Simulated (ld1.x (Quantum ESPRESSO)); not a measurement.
# Gd: generating and testing an RRKJ potential, part 2 of 2

Task: generate the file, and judge it by its errors in other configurations, its logarithmic derivatives, its ghosts and its cutoff.

ld1.x (Quantum ESPRESSO) 7.5; PBEsol, scalar-relativistic. Step numbers count through all parts.

### 3 Testing the new file in other configurations

Contents of Gd.test.in:

```
 &input
   title='Gd', zed=64., rel=1, dft='PBESOL', iswitch=2,
   config='[Xe] 4f7 5d1 6s2 6p0'
 /
 &test
   file_pseudo='Gd.UPF', nconf=8,
   configts(1)='4f7 5d1 6s2 6p0',
   configts(2)='4f7 5d1 6s1 6p0',
   configts(3)='4f7 5d1 6s0 6p0',
   configts(4)='4f7 5d0 6s0 6p0',
   configts(5)='4f7 5d1 6s0 6p2',
   configts(6)='4f7 5d2 6s1 6p0',
   configts(7)='4f6 5d1 6s2 6p0',
   configts(8)='4f6 5d2 6s1 6p0'
 /
```

Command:

```console
ld1.x < Gd.test.in > Gd.test.out
```

Gd.test.out, the pseudopotential blocks, each with the warnings that came before it:

```text
     Warning: n=4, l=3 expected 0 nodes, found 1
     ---------------------- Testing the pseudopotential ----------------------

     Gd
     scalar relativistic calculation

     atomic number is 64.00   valence charge is 10.00
     dft =PBESOL   lsd =0 sic =0 latt =0  beta=0.20 tr2=1.0E-14
     mesh =1263 r(mesh) = 101.10069 xmin = -7.00 dx = 0.01250

     n l     nl             e AE (Ry)        e PS (Ry)    De AE-PS (Ry)
     4 3     4F   1( 7.00)       -0.64181       -0.64181        0.00000
     3 2     5D   1( 1.00)       -0.18776       -0.18776        0.00000
     1 0     6S   1( 2.00)       -0.30490       -0.30490       -0.00000
     2 1     6P   1( 0.00)       -0.09660       -0.09660       -0.00000

     eps = 3.9E-15  iter = 16

     Etot =  -22534.555288 Ry,  -11267.277644 Ha, -306598.243910 eV
     Etotps =   -73.666697 Ry,     -36.833348 Ha,   -1002.286467 eV

     Ekin =     235.566649 Ry,     117.783324 Ha,    3205.047536 eV
     Encl =    -123.957086 Ry,     -61.978543 Ha,   -1686.522075 eV
     Ehrt =      68.163826 Ry,      34.081913 Ha,     927.416102 eV
     Ecxc =     -17.239482 Ry,      -8.619741 Ha,    -234.555099 eV
     (Ecc =      -3.201076 Ry,      -1.600538 Ha,     -43.552854 eV)
     Epseu=    -236.200604 Ry,    -118.100302 Ha,   -3213.672932 eV

     ---------------------- End of pseudopotential test ----------------------

     ---------------------- Testing the pseudopotential ----------------------

     Gd
     scalar relativistic calculation

     atomic number is 64.00   valence charge is 10.00
     dft =PBESOL   lsd =0 sic =0 latt =0  beta=0.20 tr2=1.0E-14
     mesh =1263 r(mesh) = 101.10069 xmin = -7.00 dx = 0.01250

     n l     nl             e AE (Ry)        e PS (Ry)    De AE-PS (Ry)
     4 3     4F   1( 7.00)       -1.10870       -1.10471       -0.00400
     3 2     5D   1( 1.00)       -0.61987       -0.62029        0.00042
     1 0     6S   1( 1.00)       -0.68328       -0.68409        0.00081
     2 1     6P   1( 0.00)       -0.41955       -0.42014        0.00059

     eps = 7.7E-15  iter = 13

     Etot =  -22534.064788 Ry,  -11267.032394 Ha, -306591.570324 eV
     Etotps =   -73.175832 Ry,     -36.587916 Ha,    -995.607915 eV
     dEtot_ae =       0.490500 Ry
     dEtot_ps =       0.490865 Ry,   Delta E=      -0.000365 Ry

     Ekin =     235.740651 Ry,     117.870326 Ha,    3207.414955 eV
     Encl =    -119.259770 Ry,     -59.629885 Ha,   -1622.611837 eV
     Ehrt =      63.834970 Ry,      31.917485 Ha,     868.519019 eV
     Ecxc =     -16.942149 Ry,      -8.471075 Ha,    -230.509686 eV
     (Ecc =      -3.201076 Ry,      -1.600538 Ha,     -43.552854 eV)
     Epseu=    -236.549534 Ry,    -118.274767 Ha,   -3218.420366 eV

     ---------------------- End of pseudopotential test ----------------------

     ---------------------- Testing the pseudopotential ----------------------

     Gd
     scalar relativistic calculation

     atomic number is 64.00   valence charge is 10.00
     dft =PBESOL   lsd =0 sic =0 latt =0  beta=0.20 tr2=1.0E-14
     mesh =1263 r(mesh) = 101.10069 xmin = -7.00 dx = 0.01250

     n l     nl             e AE (Ry)        e PS (Ry)    De AE-PS (Ry)
     4 3     4F   1( 7.00)       -1.65336       -1.65877        0.00541  !
     3 2     5D   1( 1.00)       -1.11266       -1.12071        0.00805  !
     1 0     6S   1( 0.00)       -1.09309       -1.10089        0.00780  !
     2 1     6P   1( 0.00)       -0.77495       -0.78180        0.00684  !

     eps = 4.2E-16  iter = 12

     Etot =  -22533.179447 Ry,  -11266.589724 Ha, -306579.524642 eV
     Etotps =   -72.286852 Ry,     -36.143426 Ha,    -983.512726 eV
     dEtot_ae =       1.375841 Ry
     dEtot_ps =       1.379845 Ry,   Delta E=      -0.004004 Ry

     Ekin =     236.072269 Ry,     118.036135 Ha,    3211.926850 eV
     Encl =    -113.784030 Ry,     -56.892015 Ha,   -1548.110593 eV
     Ehrt =      59.177495 Ry,      29.588748 Ha,     805.150841 eV
     Ecxc =     -16.616065 Ry,      -8.308033 Ha,    -226.073088 eV
     (Ecc =      -3.201076 Ry,      -1.600538 Ha,     -43.552854 eV)
     Epseu=    -237.136521 Ry,    -118.568261 Ha,   -3226.406736 eV

     ---------------------- End of pseudopotential test ----------------------

     ---------------------- Testing the pseudopotential ----------------------

     Gd
     scalar relativistic calculation

     atomic number is 64.00   valence charge is 10.00
     dft =PBESOL   lsd =0 sic =0 latt =0  beta=0.20 tr2=1.0E-14
     mesh =1263 r(mesh) = 101.10069 xmin = -7.00 dx = 0.01250

     n l     nl             e AE (Ry)        e PS (Ry)    De AE-PS (Ry)
     4 3     4F   1( 7.00)       -2.48022       -2.55647        0.07625  !
     3 2     5D   1( 0.00)       -1.81129       -1.84657        0.03528  !
     1 0     6S   1( 0.00)       -1.64208       -1.67863        0.03655  !
     2 1     6P   1( 0.00)       -1.24755       -1.28059        0.03305  !

     eps = 6.5E-15  iter = 10

     Etot =  -22531.724731 Ry,  -11265.862365 Ha, -306559.732218 eV
     Etotps =   -70.811055 Ry,     -35.405527 Ha,    -963.433478 eV
     dEtot_ae =       2.830557 Ry
     dEtot_ps =       2.855642 Ry,   Delta E=      -0.025085 Ry

     Ekin =     235.327547 Ry,     117.663774 Ha,    3201.794389 eV
     Encl =    -106.426353 Ry,     -53.213177 Ha,   -1448.004305 eV
     Ehrt =      52.477627 Ry,      26.238814 Ha,     713.994492 eV
     Ecxc =     -15.911738 Ry,      -7.955869 Ha,    -216.490218 eV
     (Ecc =      -3.201076 Ry,      -1.600538 Ha,     -43.552854 eV)
     Epseu=    -236.278138 Ry,    -118.139069 Ha,   -3214.727836 eV

     ---------------------- End of pseudopotential test ----------------------

     ---------------------- Testing the pseudopotential ----------------------

     Gd
     scalar relativistic calculation

     atomic number is 64.00   valence charge is 10.00
     dft =PBESOL   lsd =0 sic =0 latt =0  beta=0.20 tr2=1.0E-14
     mesh =1263 r(mesh) = 101.10069 xmin = -7.00 dx = 0.01250

     n l     nl             e AE (Ry)        e PS (Ry)    De AE-PS (Ry)
     4 3     4F   1( 7.00)       -0.82646       -0.83536        0.00889  !
     3 2     5D   1( 1.00)       -0.33025       -0.33445        0.00420
     1 0     6S   1( 0.00)       -0.40363       -0.40479        0.00116
     2 1     6P   1( 2.00)       -0.17669       -0.17631       -0.00038

     eps = 5.0E-15  iter = 14

     Etot =  -22534.119897 Ry,  -11267.059949 Ha, -306592.320120 eV
     Etotps =   -73.229905 Ry,     -36.614953 Ha,    -996.343621 eV
     dEtot_ae =       0.435391 Ry
     dEtot_ps =       0.436791 Ry,   Delta E=      -0.001401 Ry

     Ekin =     236.138881 Ry,     118.069440 Ha,    3212.833148 eV
     Encl =    -122.082764 Ry,     -61.041382 Ha,   -1661.020629 eV
     Ehrt =      66.451368 Ry,      33.225684 Ha,     904.116922 eV
     Ecxc =     -17.070017 Ry,      -8.535008 Ha,    -232.249412 eV
     (Ecc =      -3.201076 Ry,      -1.600538 Ha,     -43.552854 eV)
     Epseu=    -236.667373 Ry,    -118.333687 Ha,   -3220.023650 eV

     ---------------------- End of pseudopotential test ----------------------

     ---------------------- Testing the pseudopotential ----------------------

     Gd
     scalar relativistic calculation

     atomic number is 64.00   valence charge is 10.00
     dft =PBESOL   lsd =0 sic =0 latt =0  beta=0.20 tr2=1.0E-14
     mesh =1263 r(mesh) = 101.10069 xmin = -7.00 dx = 0.01250

     n l     nl             e AE (Ry)        e PS (Ry)    De AE-PS (Ry)
     4 3     4F   1( 7.00)       -0.53750       -0.51338       -0.02413  !
     3 2     5D   1( 2.00)       -0.12937       -0.12713       -0.00224
     1 0     6S   1( 1.00)       -0.27152       -0.27313        0.00161
     2 1     6P   1( 0.00)       -0.08159       -0.08365        0.00205

     eps = 4.0E-15  iter = 15

     Etot =  -22534.424849 Ry,  -11267.212425 Ha, -306596.469199 eV
     Etotps =   -73.533980 Ry,     -36.766990 Ha,   -1000.480768 eV
     dEtot_ae =       0.130439 Ry
     dEtot_ps =       0.132716 Ry,   Delta E=      -0.002278 Ry

     Ekin =     236.111523 Ry,     118.055762 Ha,    3212.460931 eV
     Encl =    -124.579025 Ry,     -62.289513 Ha,   -1694.983986 eV
     Ehrt =      69.193266 Ry,      34.596633 Ha,     941.422339 eV
     Ecxc =     -17.379308 Ry,      -8.689654 Ha,    -236.457530 eV
     (Ecc =      -3.201076 Ry,      -1.600538 Ha,     -43.552854 eV)
     Epseu=    -236.880436 Ry,    -118.440218 Ha,   -3222.922522 eV

     ---------------------- End of pseudopotential test ----------------------

     ---------------------- Testing the pseudopotential ----------------------

     Gd
     scalar relativistic calculation

     atomic number is 64.00   valence charge is 10.00
     dft =PBESOL   lsd =0 sic =0 latt =0  beta=0.20 tr2=1.0E-14
     mesh =1263 r(mesh) = 101.10069 xmin = -7.00 dx = 0.01250

     n l     nl             e AE (Ry)        e PS (Ry)    De AE-PS (Ry)
     4 3     4F   1( 6.00)       -1.78926       -2.05328        0.26402  !
     3 2     5D   1( 1.00)       -0.83771       -0.85414        0.01643  !
     1 0     6S   1( 2.00)       -0.79224       -0.79219       -0.00005
     2 1     6P   1( 0.00)       -0.48814       -0.47490       -0.01325  !

     eps = 6.2E-15  iter = 18

     Etot =  -22533.358991 Ry,  -11266.679495 Ha, -306581.967461 eV
     Etotps =   -72.332060 Ry,     -36.166030 Ha,    -984.127810 eV
     dEtot_ae =       1.196297 Ry
     dEtot_ps =       1.334637 Ry,   Delta E=      -0.138340 Ry

     Ekin =     210.723147 Ry,     105.361574 Ha,    2867.034477 eV
     Encl =    -113.219772 Ry,     -56.609886 Ha,   -1540.433474 eV
     Ehrt =      56.954148 Ry,      28.477074 Ha,     774.900660 eV
     Ecxc =     -15.805148 Ry,      -7.902574 Ha,    -215.039994 eV
     (Ecc =      -3.201076 Ry,      -1.600538 Ha,     -43.552854 eV)
     Epseu=    -210.984435 Ry,    -105.492218 Ha,   -2870.589478 eV

     ---------------------- End of pseudopotential test ----------------------

     ---------------------- Testing the pseudopotential ----------------------

     Gd
     scalar relativistic calculation

     atomic number is 64.00   valence charge is 10.00
     dft =PBESOL   lsd =0 sic =0 latt =0  beta=0.20 tr2=1.0E-14
     mesh =1263 r(mesh) = 101.10069 xmin = -7.00 dx = 0.01250

     n l     nl             e AE (Ry)        e PS (Ry)    De AE-PS (Ry)
     4 3     4F   1( 6.00)       -1.60250       -1.87066        0.26816  !
     3 2     5D   1( 2.00)       -0.71768       -0.74106        0.02338  !
     1 0     6S   1( 1.00)       -0.72141       -0.72239        0.00098
     2 1     6P   1( 0.00)       -0.43871       -0.43043       -0.00827  !

     eps = 7.0E-15  iter = 17

     Etot =  -22533.379338 Ry,  -11266.689669 Ha, -306582.244291 eV
     Etotps =   -72.372560 Ry,     -36.186280 Ha,    -984.678846 eV
     dEtot_ae =       1.175950 Ry
     dEtot_ps =       1.294136 Ry,   Delta E=      -0.118186 Ry

     Ekin =     212.326639 Ry,     106.163319 Ha,    2888.851092 eV
     Encl =    -114.064971 Ry,     -57.032486 Ha,   -1551.932997 eV
     Ehrt =      58.318984 Ry,      29.159492 Ha,     793.470203 eV
     Ecxc =     -16.017287 Ry,      -8.008644 Ha,    -217.926295 eV
     (Ecc =      -3.201076 Ry,      -1.600538 Ha,     -43.552854 eV)
     Epseu=    -212.935925 Ry,    -106.467962 Ha,   -2897.140849 eV

     ---------------------- End of pseudopotential test ----------------------
```

Excitation and ionisation energies from 4f7 5d1 6s2 6p0, with the error of the potential.

```tsv
valence configuration	charge	ΔE all-electron (eV)	error AE − PS (meV)
4f7 5d1 6s1 6p0	+1	6.674	-5.0
4f7 5d1 6s0 6p0	+2	18.719	-54
4f7 5d0 6s0 6p0	+3	38.512	-341
4f7 5d1 6s0 6p2	0	5.924	-19
4f7 5d2 6s1 6p0	0	1.775	-31
4f6 5d1 6s2 6p0	+1	16.276	-1882
4f6 5d2 6s1 6p0	+1	16.000	-1608
```

### 4 Does it scatter like the atom?

Taken from the files of the generation run. The phase is arctan(r·u′/u) with u = r·R, unwrapped, with energies in Ry. A pole is an energy at which the radial function vanishes at the test radius. The pseudo phase is shifted by a multiple of π to meet the all-electron one at the reference energy. Levels narrower than the energy grid can be missing from the poles. The last column is the largest difference on the grid between −1 and +1 Ry.

```tsv
channel	radius (bohr)	reference (Ry)	poles AE	poles PS	window around the reference with phases within 0.05 rad (Ry)	largest difference near zero (rad)
s	3.61	-0.30	0.85	0.69, 2.46	below 0.8	0.048
p	3.61	-0.10	-1.98, 1.75	1.43	-1.8 to 0.3	0.056
d	3.61	-0.19	0.12, 3.42	0.13, 4.25	below 0.9	0.045
f	3.61	-0.64	-0.63, 2.19	-0.63, 3.43	below 0.2	0.466
```

Phases (rad) along the scan:

| E (Ry) | f AE | f PS | s AE | s PS |
| --- | --- | --- | --- | --- |
| -3.00 | 1.422 | 1.422 | 1.393 | 1.390 |
| -2.52 | 1.410 | 1.411 | 1.370 | 1.367 |
| -2.04 | 1.395 | 1.396 | 1.338 | 1.335 |
| -1.56 | 1.376 | 1.377 | 1.284 | 1.280 |
| -1.08 | 1.347 | 1.350 | 1.171 | 1.167 |
| -0.60 | -1.776 | -1.770 | 0.772 | 0.767 |
| -0.12 | -1.895 | -1.876 | -0.916 | -0.920 |
| 0.36 | -2.059 | -1.990 | -1.427 | -1.446 |
| 0.84 | -2.758 | -2.291 | -1.568 | -1.616 |
| 1.32 | -4.264 | -3.412 | -1.651 | -1.857 |
| 1.80 | -4.603 | -4.298 | -1.735 | -4.379 |
| 2.28 | -4.732 | -4.534 | -1.872 | -4.674 |
| 2.76 | -4.834 | -4.634 | -2.321 | -4.762 |
| 3.24 | -4.999 | -4.694 | -3.958 | -4.841 |
| 3.72 | -5.806 | -4.738 | -4.441 | -4.974 |
| 4.20 | -7.450 | -4.779 | -4.573 | -5.531 |
| 4.68 | -7.695 | -4.825 | -4.636 | -7.354 |

### 5 Plane-wave convergence, by spherical Bessel functions

This step uses the generator's waves and projectors in a separate script. Basis: spherical Bessel functions vanishing at 20 bohr, q² up to the cutoff; potential fixed at the reference.

All-electron valence levels (Ry): 6p -0.0966, 5d -0.1878, 4f -0.6418, 6s -0.3049. The lowest levels of each channel (Ry) by cutoff; the last column sums, over occupied levels, occupation times the distance from the level at 400 Ry. A positive value at high cutoff is not a bound level.

| cutoff (Ry) | p #1 | d #1 | f #1 | s #1 | Σ f·Δε (mRy) |
| --- | --- | --- | --- | --- | --- |
| 8 | -0.0950 | -0.1147 | 0.0976 | -0.3020 | 5255.8 |
| 25 | -0.0966 | -0.1855 | 0.0976 | -0.3047 | 5179.5 |
| 50 | -0.0966 | -0.1878 | 0.0976 | -0.3049 | 5177.0 |
| 100 | -0.0966 | -0.1878 | 0.0976 | -0.3049 | 5176.9 |
| 180 | -0.0966 | -0.1878 | -0.3174 | -0.3049 | 2271.9 |
| 300 | -0.0966 | -0.1878 | -0.6411 | -0.3049 | 5.8 |
| 400 | -0.0966 | -0.1878 | -0.6419 | -0.3049 | 0.0 |

The sum stays within 10 mRy from 300 Ry and within 1 mRy only somewhere over 300 Ry. The sum leaves out empty levels, which can need more. Ghost test: no level below the all-electron spectrum of its channel (p, d, f, s tested).

### 6 Summary of results

This closing draws on all 2 parts.

| quantity | value |
| --- | --- |
| cutoffs for 10 and 1 mRy, occupied levels | 300 Ry and over 300 Ry |
| bound ghosts | none found |
| largest test error (AE − PS) | -1882 meV, for 4f6 5d1 6s2 6p0 |
| largest phase difference near zero energy, channels read | 0.466 rad |

By total energies transferability is poor: the largest error is 1882 meV on 16.3 eV, for 4f6 5d1 6s2 6p0. The potential is very hard: the looser tolerance needs 300 Ry. The tighter tolerance needs over 300 Ry, and converged work needs a cutoff nearer that. The slowest occupied level is 4f: taken alone it needs 300 Ry to come within 1 mRy, against 35 Ry for 5d. The Bessel-basis test finds no level below the valence levels. Of the channels read, f scatters worst near zero energy, by up to 0.47 rad.

Time and hardware: the calculation behind this took 2.6 s on one thread of Arm Neoverse N1. The machine was shared with other jobs, which can slow a run.
